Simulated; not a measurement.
**Sn2Se3: a trial structure relaxed**

Where does Sn2Se3 go from the start given, corundum type (R-3c, No. 167)?

Computed with an electronic-structure code (DFT PBE, scalar-relativistic, plane waves, PAW, unless a step's input says otherwise).

## 1. The system as given

The structure is trigonal, space group R-3c (No. 167). Conventional cell: a = 6.948 Å, b = 6.948 Å, c = 18.969 Å, α = 90.00°, β = 90.00°, γ = 120.00°. Sn (site symmetry 3) is surrounded by 6 Se at 2.71 to 2.88 Å. Se (site symmetry 2) has 4 Sn at 2.71 to 2.88 Å as nearest neighbours.

As a file:

```cif
data_structure
_symmetry_space_group_name_H-M 'R-3c:H'
_symmetry_Int_Tables_number 167
_cell_length_a 6.9477
_cell_length_b 6.9477
_cell_length_c 18.9688
_cell_angle_alpha 90.000
_cell_angle_beta 90.000
_cell_angle_gamma 120.000
_cell_volume 792.97
loop_
_atom_site_label
_atom_site_type_symbol
_atom_site_symmetry_multiplicity
_atom_site_Wyckoff_symbol
_atom_site_fract_x
_atom_site_fract_y
_atom_site_fract_z
_atom_site_occupancy
Sn1 Sn 12 c 0.00000 0.00000 0.35218 1
Se1 Se 18 e 0.30625 0.00000 0.25000 1
```

## 2. Probe: one point at the start

input.yaml

```yaml
crystal:
  lattice:
    - [3.473857669, 2.0056326603, 6.322942629]
    - [-3.473857669, 2.0056326603, 6.322942629]
    - [0.0, -4.0112653208, 6.322942629]
  atoms:
    - { symbol: Sn, position: [0.85218, 0.85218, 0.85218] }
    - { symbol: Sn, position: [0.64782, 0.64782, 0.64782] }
    - { symbol: Sn, position: [0.14782, 0.14782, 0.14782] }
    - { symbol: Sn, position: [0.35218, 0.35218, 0.35218] }
    - { symbol: Se, position: [0.05625, 0.44375, 0.75] }
    - { symbol: Se, position: [0.75, 0.05625, 0.44375] }
    - { symbol: Se, position: [0.44375, 0.75, 0.05625] }
    - { symbol: Se, position: [0.94375, 0.55625, 0.25] }
    - { symbol: Se, position: [0.25, 0.94375, 0.55625] }
    - { symbol: Se, position: [0.55625, 0.25, 0.94375] }
basis:
  ecutwfc: 420
kpoints:
  mp_grid: { grid: [3, 3, 3] }
hamiltonian:
  xc: pbe
scf:
  occupations: { method: gaussian, width: 0.1 }
  lower_state_search: "off"
output:
  forces: true
  stress: true
  eigenvalues: true
```

Run with:

```
> dft run input.yaml --threads 1 --pin off --max-ram 2560MiB --backend cpu --events-out ev --progress --plain --runs-dir out
```

What it wrote, shortened:

```text
[...]
SCF converged after 7 iterations
Free energy (F): -56913.827918 eV
[...]
E sigma→0 (E₀):  -56913.808856 eV
Entropy (-TS):   -0.038125 eV (-3.813 meV/atom)
Fermi energy:    8.909611 eV
[...]
--- Forces (eV/Å), atoms counted from 1 ---
  atom   1  Sn     0.00000000     0.00000000    -0.25881651
  atom   2  Sn     0.00000000    -0.00000000     0.25881651
  atom   3  Sn    -0.00000000    -0.00000000     0.25881651
  atom   4  Sn    -0.00000000     0.00000000    -0.25881651
  atom   5  Se     0.04306030     0.00000000    -0.00000000
  atom   6  Se    -0.02153015     0.03729131     0.00000000
  atom   7  Se    -0.02153015    -0.03729131    -0.00000000
  atom   8  Se    -0.04306030     0.00000000    -0.00000000
[...]
--- Stress (GPa, compression-positive) ---
        5.490789       0.000000       0.000000
        0.000000       5.490789       0.000000
        0.000000       0.000000       5.221353
  P = ⅓ Tr σ = 5.4010 GPa (54.010 kbar)
--- Band table (eV; the first three rows and the last of 6) ---
[...]
```

Wall time 10 s (1 thread of Intel Xeon Platinum 8375C at 2.90GHz (Ice Lake), shared host); peak memory 0.64 GiB.

From the probe: pressure 5.4 GPa, largest force 0.26 eV/Å, gap on this mesh none (metal). With stress or forces this large, a rough relaxation on a coarse mesh goes ahead of the careful one.

(Continued in part 2 of 4.)
